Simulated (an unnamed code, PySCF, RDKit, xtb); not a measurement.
# Solving C4H5B, step by step, part 2 of 2

Given the formula C4H5B and nothing else, which arrangement of the atoms is the most stable in the gas at 400 K, and what are its properties?

xtb, the unnamed code and PySCF; isolated molecules.

## 11. c329a at CCSD(T)/def2-SVP

Contents of input.yaml:

```yaml
basis:
  gaussian:
    orbitals: def2-SVP
crystal:
  periodic: [false, false, false]
  atoms:
    - symbol: C
      position_ang: [-0.206473, 0.484005, -1.748351]
    - symbol: C
      position_ang: [-0.654367, -0.681856, -1.227689]
    - symbol: C
      position_ang: [-1.933128, -1.269821, -1.600019]
    - symbol: C
      position_ang: [-2.712240, -2.368534, -1.329462]
    - symbol: B
      position_ang: [-3.246168, -1.389928, -2.307218]
    - symbol: H
      position_ang: [-0.807928, 1.037809, -2.485842]
    - symbol: H
      position_ang: [0.763994, 0.912036, -1.454871]
    - symbol: H
      position_ang: [-0.037420, -1.224081, -0.488576]
    - symbol: H
      position_ang: [-2.678187, -3.271709, -0.702525]
    - symbol: H
      position_ang: [-4.082766, -0.999059, -3.071447]
correlation:
  method: ccsd_t
  frozen_orbitals: {H: 0, B: 1, C: 1}
```

Started as:

```sh
$ dft run input.yaml --threads 2 --pin off --max-ram 4350MiB --events-out events.jsonl --progress --plain --runs-dir runs
```

Standard output, cut to the lines that bear on the results:

```text
Warning: RAYON_NUM_THREADS=2 ignored (pool sized by the plan → 2); use --threads N
Functional definition: HF
  name "HF"
[...]
986 factors; integrals over basis functions are off by at most 1.1e-3 eV
[...]
mean field -4867.02486307 eV, -178.8598647300 hartree, gradient 3.0e-6 eV, S^2 0.000000; 0 other end points of the search recorded, 0 dependent functions left out; unrestricted orbitals would lower it
5 core orbitals not correlated: weight in the atoms' cores, before any rotation towards them, 1.000 or more for the frozen orbitals, at most 0.000 for the correlated occupied ones
reference -4867.02486307 eV, -178.8598647300 hartree; 12, 12 occupied and 78, 78 virtual orbitals, 986 factors
second order -16.15739205 eV of doubles, -0.00000000 eV of singles
cycle   1  -16.73316783 eV  change   -5.8e-1 eV  update   9.5e-2
[...]
cycle   9  -17.32787631 eV  change    1.2e-5 eV  update   2.0e-5
perturbative correction -0.72846420 eV, -0.0267705654 hartree
Total energy: -4885.08120358 eV, -179.5234230047 hartree
```

Wall time 8.7 s (2 threads of Intel Xeon at 2.50GHz (Skylake/Cascade Lake), shared host).

For c420a, c329a, c406a the log finds that unrestricted Hartree-Fock orbitals lie lower, a sign to watch the closed-shell reference there.

## 12. Putting it together

Energies in kcal/mol from c420a; G adds the thermal terms to the CCSD(T)/def2-SVP + MP2/def2-TZVPP - MP2/def2-SVP energy. The columns left of the relaxed level are at the tight-binding geometries.

```csv
label,SMILES,spin,GFN2-xTB,HF/STO-3G,r2SCAN-D4/def2-SVP,BLYP-D3(BJ)/def2-SVP,HF/def2-SVP,MP2/def2-SVP,CCSD(T)/def2-SVP + MP2/def2-TZVPP - MP2/def2-SVP,G,share at equilibrium,T1
c420a,B1C=CC=C1,singlet,0.0,0.0,0.0,0.0,0.0,0.0,0.0,0.0,100.0 %,0.012
c406a,C#CBC=C,singlet,19.6,26.5,16.5,10.8,13.4,14.1,13.7,9.9,< 0.1 %,0.014
c329a,C=CC1=CB1,singlet,14.6,18.2,6.7,7.7,9.0,8.9,12.8,10.5,< 0.1 %,0.011
```

Lowest found: c420a, `B1C=CC=C1`, a singlet of point group C2v. Bond lengths: C1–C2 1.358 Å, C2–C3 1.528 Å, C3–C4 1.358 Å, C1–B5 1.593 Å, C4–B5 1.593 Å, B5–H6 1.211 Å, C1–H7 1.098 Å, C2–H8 1.102 Å, C3–H9 1.102 Å, C4–H10 1.098 Å. Some angles: C1–C2–C3 111.6°, C2–C1–B5 105.8°, C2–C3–C4 111.6°, C3–C4–B5 105.8°, C1–B5–C4 105.1°, C1–C2–H8 126.8°, C3–C2–H8 121.5°, C2–C1–H7 123.6°, B5–C1–H7 130.6°, C2–C3–H9 121.5°.

```xyz
10

C    -0.4535   -0.5569   -1.0075
C    -1.5211   -1.2129   -0.4829
C    -2.6229   -1.4173   -1.5215
C    -2.2779   -0.8950   -2.7272
B    -0.8234   -0.2746   -2.5314
H    -0.1450    0.2888   -3.3619
H     0.4486   -0.3073   -0.4329
H    -1.6307   -1.5742    0.5529
H    -3.5642   -1.9330   -1.2700
H    -2.9257   -0.9325   -3.6133
```

## 13. Density, orbitals and dipole (PBE0/def2-TZVPD)

Contents of input.yaml:

```yaml
crystal:
  periodic: [false, false, false]
  atoms:
    - {symbol: C, position_ang: [-0.453535, -0.556863, -1.007541]}
    - {symbol: C, position_ang: [-1.521090, -1.212925, -0.482875]}
    - {symbol: C, position_ang: [-2.622915, -1.417264, -1.521542]}
    - {symbol: C, position_ang: [-2.277923, -0.894953, -2.727170]}
    - {symbol: B, position_ang: [-0.823439, -0.274629, -2.531410]}
    - {symbol: H, position_ang: [-0.145047, 0.288813, -3.361901]}
    - {symbol: H, position_ang: [0.448552, -0.307346, -0.432930]}
    - {symbol: H, position_ang: [-1.630695, -1.574178, 0.552912]}
    - {symbol: H, position_ang: [-3.564250, -1.932985, -1.269973]}
    - {symbol: H, position_ang: [-2.925696, -0.932491, -3.613276]}
basis:
  gaussian: {orbitals: def2-TZVPD}
hamiltonian: {xc: {name: PBE0}}
output: {forces: true, orbitals: {seedname: orbitals}}
```

Started as:

```sh
$ dft run input.yaml --threads 2 --pin off --max-ram 4350MiB --events-out events.jsonl --progress --plain --runs-dir runs
```

Standard output, cut to the lines that bear on the results:

```text
Warning: RAYON_NUM_THREADS=2 ignored (pool sized by the plan → 2); use --threads N
Functional definition: PBE0
  name "PBE0"
[...]
1116 factors; their error is unknown
[...]
mean field -4899.25002402 eV, -180.0441175520 hartree, gradient 3.7e-5 eV, S^2 0.000000; 0 other end points of the search recorded, 0 dependent functions left out
[...]
reference -4899.25006005 eV, -180.0441188759 hartree; 17, 17 occupied and 213, 213 virtual orbitals, 1116 factors
[...]
Atom 5 at    -0.145047     0.288813    -3.361901 Å, force    -0.222158    -0.184145     0.271894 eV/Å
Atom 6 at     0.448552    -0.307346    -0.432930 Å, force    -0.462104    -0.130866    -0.282921 eV/Å
Atom 7 at    -1.630695    -1.574178     0.552912 Å, force     0.075959     0.191025    -0.519891 eV/Å
Atom 8 at    -3.564250    -1.932985    -1.269973 Å, force     0.469517     0.264572    -0.148310 eV/Å
Atom 9 at    -2.925696    -0.932491    -3.613276 Å, force     0.321619     0.013583     0.455174 eV/Å
Dipole moment:    -0.118075    -0.098462     0.144628 e Å
```

It took 12 s on 2 threads of Intel Xeon at 2.50GHz (Skylake/Cascade Lake), shared host.

## 14. Frequencies after a tight-binding relaxation (GFN2-xTB)

Contents of start.xyz:

```xyz
10
c420a
C     -0.453535    -0.556863    -1.007541
C     -1.521090    -1.212925    -0.482875
C     -2.622915    -1.417264    -1.521542
C     -2.277923    -0.894953    -2.727170
B     -0.823439    -0.274629    -2.531410
H     -0.145047     0.288813    -3.361901
H      0.448552    -0.307346    -0.432930
H     -1.630695    -1.574178     0.552912
H     -3.564250    -1.932985    -1.269973
H     -2.925696    -0.932491    -3.613276
```

Started as:

```sh
$ xtb start.xyz --gfn 2 --ohess tight
```

Standard output, cut to the lines that bear on the results:

```text
[...]
         ::                     SUMMARY                     ::
         :::::::::::::::::::::::::::::::::::::::::::::::::::::
         :: total energy             -12.251841778873 Eh    ::
         :: gradient norm              0.000407205912 Eh/a0 ::
         :: HOMO-LUMO gap              1.657212676591 eV    ::
         ::.................................................::
         :: SCC energy               -12.474011630353 Eh    ::
         :: -> isotropic ES            0.019023712758 Eh    ::
         :: -> anisotropic ES          0.003991861478 Eh    ::
         :: -> anisotropic XC          0.008597766762 Eh    ::
         :: -> dispersion             -0.005477101800 Eh    ::
         :: repulsion energy           0.222169851480 Eh    ::
         :: add. restraining           0.000000000000 Eh    ::
         :: total charge              -0.000000000000 e     ::
         :::::::::::::::::::::::::::::::::::::::::::::::::::::
[...]
          | TOTAL ENERGY              -12.251841778873 Eh   |
          | TOTAL ENTHALPY            -12.171592428305 Eh   |
          | TOTAL FREE ENERGY         -12.203822191221 Eh   |
          | GRADIENT NORM               0.000407203970 Eh/α |
[...]
```

## 15. Electronic excitations (TD-CAM-B3LYP/def2-SVPD)

An in-house driver calls PySCF's response routines at TD-CAM-B3LYP/def2-SVPD; it has no typed input.

Standard output:

```text
coarse grid: 8536 points
cycle   1  E = -179.9052297198  dE =  5.759e-01  |g| = 3.219e-01  |ddm| = 6.414e+00
cycle   2  E = -179.9088751143  dE = -3.645e-03  |g| = 3.288e-01  |ddm| = 1.282e+00
cycle   3  E = -179.9355316983  dE = -2.666e-02  |g| = 6.558e-02  |ddm| = 6.106e-01
cycle   4  E = -179.9365176325  dE = -9.859e-04  |g| = 3.102e-02  |ddm| = 1.771e-01
cycle   5  E = -179.9367845534  dE = -2.669e-04  |g| = 1.834e-03  |ddm| = 6.955e-02
cycle   6  E = -179.9367856767  dE = -1.123e-06  |g| = 6.435e-04  |ddm| = 7.840e-03
final grid: 82904 points
cycle   7  E = -179.9761140467  dE = -2.073e-05  |g| = 2.724e-03  |ddm| = 7.178e-02
cycle   8  E = -179.9761145909  dE = -5.442e-07  |g| = 2.471e-03  |ddm| = 1.308e-02
cycle   9  E = -179.9761162252  dE = -1.634e-06  |g| = 3.306e-04  |ddm| = 4.900e-03
cycle  10  E = -179.9761162459  dE = -2.064e-08  |g| = 1.985e-04  |ddm| = 8.478e-04
cycle  11  E = -179.9761162564  dE = -1.049e-08  |g| = 1.344e-05  |ddm| = 4.346e-04
cycle  12  E = -179.9761162565  dE = -1.111e-10  |g| = 6.795e-06  |ddm| = 5.336e-05
converged SCF energy = -179.9761162565

Static polarisability (au): isotropic 56.810, principal 38.517 61.951 69.963

Singlet excitations
state   eV       nm        f      main configurations
  1   2.4410    507.9   0.00364   H->L 0.99
  2   4.5441    272.8   0.00000   H-1->L 0.99
  3   4.6465    266.8   0.00117   H-2->L 0.98
  4   5.8999    210.1   0.00001   H-4->L 0.97
  5   6.1244    202.4   0.07694   H-3->L 0.85, H->L+4 0.14
  6   6.4829    191.2   0.00000   H->L+1 0.89, H->L+2 0.08
  7   6.9375    178.7   0.00000   H-5->L 0.97
  8   7.2479    171.1   0.00000   H->L+2 0.84

Triplet excitations (Tamm-Dancoff, eV): 1.3908 3.9997 4.0523
```

The roots found:

```csv
excited state,energy (eV),strength
1,2.441,0.0036
2,4.544,0.0000
3,4.646,0.0012
4,5.900,0.0000
5,6.124,0.0769
6,6.483,0.0000
7,6.938,0.0000
8,7.248,0.0000
```

## 16. NMR shieldings (GIAO PBE0/pcSseg-1)

An in-house driver calls PySCF's response routines at GIAO PBE0/pcSseg-1; it has no typed input.

Standard output:

```text
coarse grid: 8536 points
cycle   1  E = -179.8943365345  dE =  4.928e-01  |g| = 3.607e-01  |ddm| = 2.785e+00
cycle   2  E = -179.8686042959  dE =  2.573e-02  |g| = 4.794e-01  |ddm| = 7.204e-01
cycle   3  E = -179.9268649387  dE = -5.826e-02  |g| = 1.182e-01  |ddm| = 4.663e-01
cycle   4  E = -179.9305872746  dE = -3.722e-03  |g| = 2.618e-02  |ddm| = 1.154e-01
cycle   5  E = -179.9307748467  dE = -1.876e-04  |g| = 2.080e-03  |ddm| = 2.576e-02
cycle   6  E = -179.9307758472  dE = -1.000e-06  |g| = 3.093e-04  |ddm| = 2.494e-03
final grid: 82904 points
cycle   7  E = -179.9601506984  dE = -1.866e-05  |g| = 6.011e-03  |ddm| = 2.212e-02
cycle   8  E = -179.9601475460  dE =  3.152e-06  |g| = 7.000e-03  |ddm| = 1.164e-02
cycle   9  E = -179.9601604130  dE = -1.287e-05  |g| = 1.403e-03  |ddm| = 6.460e-03
cycle  10  E = -179.9601609475  dE = -5.345e-07  |g| = 1.888e-04  |ddm| = 1.265e-03
cycle  11  E = -179.9601609565  dE = -9.058e-09  |g| = 2.636e-05  |ddm| = 1.568e-04
cycle  12  E = -179.9601609567  dE = -1.631e-10  |g| = 1.274e-05  |ddm| = 3.580e-05
converged SCF energy = -179.9601609567

GIAO shielding tensors (ppm)
atom      isotropic    diamagn.    paramagn.     s11        s22        s33       span
  0 C       47.803     251.363    -203.561    -76.425     57.574    162.261    238.686
  1 C       12.347     254.759    -242.413   -121.201     39.314    118.928    240.129
  2 C       12.341     255.306    -242.964   -121.210     39.308    118.926    240.135
  3 C       47.803     262.000    -214.197    -76.426     57.574    162.261    238.687
  4 B       23.044     188.253    -165.209    -14.208    -11.164     94.505    108.714
  5 H       24.200      27.949      -3.749     19.429     25.843     27.327      7.899
  6 H       25.488      31.997      -6.509     21.115     27.447     27.902      6.787
  7 H       24.479      32.423      -7.944     20.129     26.432     26.877      6.748
  8 H       24.479      28.338      -3.859     20.128     26.432     26.877      6.749
  9 H       25.488      28.255      -2.768     21.115     27.446     27.902      6.787
```

Isotropic shieldings, averaged over atoms that the bond graph makes equivalent (absolute, not shifts):

```csv
atoms,shielding (ppm)
"C1, C4",47.8
"C2, C3",12.3
B5,23.0
H6,24.20
"H7, H10",25.49
"H8, H9",24.48
```

## 17. The cation at the same geometry (PBE0/def2-TZVPD)

Edit input.yaml of step 13 so:

```diff
@@ -15,3 +15,4 @@
   gaussian: {orbitals: def2-TZVPD}
-hamiltonian: {xc: {name: PBE0}}
-output: {forces: true, orbitals: {seedname: orbitals}}
+magnetization: {spin_polarized: true, initial_magnetization: 1}
+hamiltonian: {xc: pbe0}
+total_charge: 1
```

Started as:

```sh
$ dft run input.yaml --threads 2 --pin off --max-ram 4350MiB --events-out events.jsonl --progress --plain --runs-dir runs
```

Standard output, cut to the lines that bear on the results:

```text
Warning: RAYON_NUM_THREADS=2 ignored (pool sized by the plan → 2); use --threads N
Functional definition: PBE0
  name "PBE0"
[...]
1116 factors; their error is unknown
[...]
mean field -4890.56581345 eV, -179.7249786997 hartree, gradient 4.5e-5 eV, S^2 0.761402; 0 other end points of the search recorded, 0 dependent functions left out
reference -4890.56584444 eV, -179.7249798387 hartree; 17, 16 occupied and 213, 214 virtual orbitals, 1116 factors
Total energy: -4890.56584444 eV, -179.7249798387 hartree
```

Run time: 15 s. Hardware: 2 threads of Intel Xeon at 2.50GHz (Skylake/Cascade Lake), shared host; peak memory 0.6 GiB.

Difference from the parent: 8.68 eV.

## 18. The anion at the same geometry (PBE0/def2-TZVPD)

Contents of input.yaml:

```yaml
basis:
  gaussian: {orbitals: def2-TZVPD}
crystal:
  periodic: [false, false, false]
  atoms:
    - symbol: C
      position_ang: [-0.453535, -0.556863, -1.007541]
    - symbol: C
      position_ang: [-1.521090, -1.212925, -0.482875]
    - symbol: C
      position_ang: [-2.622915, -1.417264, -1.521542]
    - symbol: C
      position_ang: [-2.277923, -0.894953, -2.727170]
    - symbol: B
      position_ang: [-0.823439, -0.274629, -2.531410]
    - symbol: H
      position_ang: [-0.145047, 0.288813, -3.361901]
    - symbol: H
      position_ang: [0.448552, -0.307346, -0.432930]
    - symbol: H
      position_ang: [-1.630695, -1.574178, 0.552912]
    - symbol: H
      position_ang: [-3.564250, -1.932985, -1.269973]
    - symbol: H
      position_ang: [-2.925696, -0.932491, -3.613276]
magnetization: {spin_polarized: true, initial_magnetization: 1}
hamiltonian: {xc: pbe0}
scf: {lower_state_search: "off"}
total_charge: -1
```

Started as:

```sh
$ dft run input.yaml --threads 2 --pin off --max-ram 4350MiB --events-out events.jsonl --progress --plain --runs-dir runs
```

Standard output, cut to the lines that bear on the results:

```text
Warning: RAYON_NUM_THREADS=2 ignored (pool sized by the plan → 2); use --threads N
Functional definition: PBE0
  name "PBE0"
[...]
1116 factors; their error is unknown
[...]
mean field -4900.36056252 eV, -180.0849290891 hartree, gradient 8.9e-6 eV, S^2 0.755711; 0 other end points of the search recorded, 0 dependent functions left out
reference -4900.36060285 eV, -180.0849305711 hartree; 18, 17 occupied and 212, 213 virtual orbitals, 1116 factors
Total energy: -4900.36060285 eV, -180.0849305711 hartree
Checks for a lower state left out: stability, starts, cluster_reference, orbital_swaps, neighbouring_geometries, increment
```

It took 10 s on 2 threads of Intel Xeon at 2.50GHz (Skylake/Cascade Lake), shared host.

Parent less the species with the added electron: 1.11 eV.

## 19. The triplet at the same geometry (PBE0/def2-TZVPD)

Contents of input.yaml:

```yaml
basis:
  gaussian:
    orbitals: def2-TZVPD
crystal:
  periodic: [false, false, false]
  atoms:
    - {symbol: C, position_ang: [-0.453535, -0.556863, -1.007541]}
    - {symbol: C, position_ang: [-1.521090, -1.212925, -0.482875]}
    - {symbol: C, position_ang: [-2.622915, -1.417264, -1.521542]}
    - {symbol: C, position_ang: [-2.277923, -0.894953, -2.727170]}
    - {symbol: B, position_ang: [-0.823439, -0.274629, -2.531410]}
    - {symbol: H, position_ang: [-0.145047, 0.288813, -3.361901]}
    - {symbol: H, position_ang: [0.448552, -0.307346, -0.432930]}
    - {symbol: H, position_ang: [-1.630695, -1.574178, 0.552912]}
    - {symbol: H, position_ang: [-3.564250, -1.932985, -1.269973]}
    - {symbol: H, position_ang: [-2.925696, -0.932491, -3.613276]}
magnetization:
  spin_polarized: true
  initial_magnetization: 2
hamiltonian:
  xc: {name: PBE0}
```

Started as:

```sh
$ dft run input.yaml --threads 2 --pin off --max-ram 4350MiB --events-out events.jsonl --progress --plain --runs-dir runs
```

Standard output, cut to the lines that bear on the results:

```text
Warning: RAYON_NUM_THREADS=2 ignored (pool sized by the plan → 2); use --threads N
Functional definition: PBE0
  name "PBE0"
[...]
1116 factors; their error is unknown
[...]
mean field -4897.85880216 eV, -179.9929910916 hartree, gradient 8.5e-5 eV, S^2 2.006475; 2 other end points of the search recorded, 0 dependent functions left out
reference -4897.85883954 eV, -179.9929924651 hartree; 18, 16 occupied and 212, 214 virtual orbitals, 1116 factors
Total energy: -4897.85883954 eV, -179.9929924651 hartree
```

Wall time 15 s (2 threads of Intel Xeon at 2.50GHz (Skylake/Cascade Lake), shared host); peak memory 0.61 GiB.

It lies 1.39 eV above the singlet.

## 20. Summary of results

The summary covers parts 1 to 2.

| quantity | value |
| --- | --- |
| lowest structure found | B1C=CC=C1, singlet, C2v |
| next finalist | C#CBC=C, singlet, 9.9 kcal/mol higher in G |
| share at equilibrium, among the finalists | 100.0 % |
| funnel | 97 starts, 82 minima at GFN2-xTB, 20 screening runs, 6 relaxed, 3 ranked |
| harmonic wavenumbers, lowest and highest (BLYP-D3(BJ)/def2-SVP) | 171 and 3130 cm⁻¹ |
| rotational constants, same geometry | 0.3022, 0.2512, 0.1372 cm⁻¹ |
| dipole moment (PBE0/def2-TZVPD) | 1.01 D |
| HOMO energy (PBE0/def2-TZVPD) | -6.62 eV |
| LUMO energy (PBE0/def2-TZVPD) | -2.97 eV |
| HOMO–LUMO gap (PBE0/def2-TZVPD) | 3.66 eV |
| lowest excitation (TD-CAM-B3LYP/def2-SVPD) | 2.44 eV (f = 0.004) |
| strongest of the states computed, same level | 6.12 eV (f = 0.077) |
| lowest triplet excitation, same level, Tamm-Dancoff | 1.39 eV |
| vertical ionisation energy | 8.68 eV |
| vertical electron affinity | 1.11 eV |
| vertical triplet less singlet | +1.39 eV |

`B1C=CC=C1` comes out lowest. Among the finalists first place is clear (9.9 kcal/mol); structures outside the list aren't covered. GFN2-xTB, HF/STO-3G, r2SCAN-D4/def2-SVP, BLYP-D3(BJ)/def2-SVP, HF/def2-SVP and MP2/def2-SVP already put its bonding pattern lowest among the structures in one piece. 12 minima inside the window were never screened. The search is not exhaustive (a finite list of starts, one conformer a finalist), so a lower isomer can't be ruled out. Patterns outside the rules of the enumeration were met only by chance. The lowest isomer need not be the one that is made and kept in a bottle, which depends on barriers.
